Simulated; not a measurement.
# TiWC2: from a guess to a relaxed structure, part 4 of 4

Aim: relax a trial structure of TiWC2 and see where it ends.

DFT PBE, scalar-relativistic, plane waves, PAW. The steps go on from the part before.

**6. Variant: hubbard.sites [{species: W, l: d, u_eff: 6.0}], hubbard.double_counting fll, occupations.method tetrahedron_uncorrected, width left out**

Contents of input.yaml:

```yaml
crystal:
  lattice:
    - [-1.9831935076, 2.7226401442, 2.7289287242]
    - [1.9831935076, -2.7226401442, 2.7289287242]
    - [1.9831935076, 2.7226401442, -2.7289287242]
  atoms:
    - { symbol: Ti, position: [0.5, 0.5, 0.0] }
    - { symbol: W, position: [0.0, 0.0, 0.0] }
    - { symbol: C, position: [0.8726962969, 0.5, 0.3726962969] }
    - { symbol: C, position: [0.1273037031, 0.5, 0.6273037031] }
basis:
  ecutwfc: 420
kpoints:
  mp_grid: { grid: [14, 14, 14] }
hamiltonian:
  xc: pbe
  hubbard: { sites: [{ species: W, l: d, u_eff: 6.0 }], double_counting: fll }
scf:
  occupations: { method: tetrahedron_uncorrected }
output:
  forces: true
  eigenvalues: true
  stress: true
```

Command:

```console
$ dft run input.yaml --threads 1 --pin off --max-ram 2560MiB --backend cpu --events-out ev --progress --plain --runs-dir out
```

Output, shortened:

```text
Warning: RAYON_NUM_THREADS=1 ignored (pool sized by the plan → 1); use --threads N
Ti: projections on atomic orbitals take those of the free atom [Ne] 3s2 3p6 3d2 4s2, of charge +0.00 (hamiltonian.pseudopotentials.projection_atoms); the dataset's partial waves leave at most 4.1e-7 of an orbital's norm unspanned inside its sphere
[...]
  atom   2  W     -0.00000000    -0.00000000    -0.00000000
  atom   3  C      0.00000000    -0.50425317    -0.00000000
  atom   4  C     -0.00000000     0.50425317     0.00000000
[...]
--- Stress (GPa, compression-positive) ---
        8.221791       0.000000      -0.000000
        0.000000      -5.644354      -0.000000
       -0.000000      -0.000000       6.437063
  P = ⅓ Tr σ = 3.0048 GPa (30.048 kbar)
--- Band table (eV; the first three rows and the last of 428) ---
[... band rows left out ...]
[...]
Occupation matrices written to <dir>
```

It took 3.2 min on 1 thread of Intel Xeon at 2.50GHz (Skylake/Cascade Lake), shared host; peak memory 1.1 GiB.

| run | ending | energy change | pressure (GPa) | gap (eV) | force (eV/Å) | cycles | time |
| --- | --- | --- | --- | --- | --- | --- | --- |
| step 5 | converged | 0 | 0.0 | 0.00 | 0.00 | - | 8.7 min |
| variant | converged | +1.69 eV/atom (σ→0) (U changed: no physical gain or loss) | 3.0 | 0.00 | 0.50 | 12 | 3.2 min |

Changing the Hubbard U and smearing moves the energy by +1.69 eV/atom (σ→0 values), and the pressure goes from 0.0 to 3.0 GPa and the largest force goes from 0.00 to 0.50 eV/Å. The U term adds an energy of its own, so the shift says nothing about which run is better.

**7. What came out**

This closing draws on all 4 parts. Changes of volume or cell count from the first structure of part 1.

```
                              quantity                                                                      value
symmetry at the end (tolerance 0.05 Å)                                                  space group Immm (No. 71)
                     conventional cell  a = 3.966 Å, b = 5.445 Å, c = 5.458 Å, α = 90.00°, β = 90.00°, γ = 90.00°
                                volume                                                              14.73 Å³/atom
              energy over the elements                                                              +1.01 eV/atom
                       gap on the mesh                                                               none (metal)
```

What this shows: The space group Immm (No. 71) is kept, and the volume per atom shrinks by 1.8 % from the first guess. With a positive formation energy it can't be a ground state. No finished test with a distortion of lower symmetry is shown, so the end may be a saddle point. Spin-orbit coupling is left out for W. Other magnetic orders were not searched.
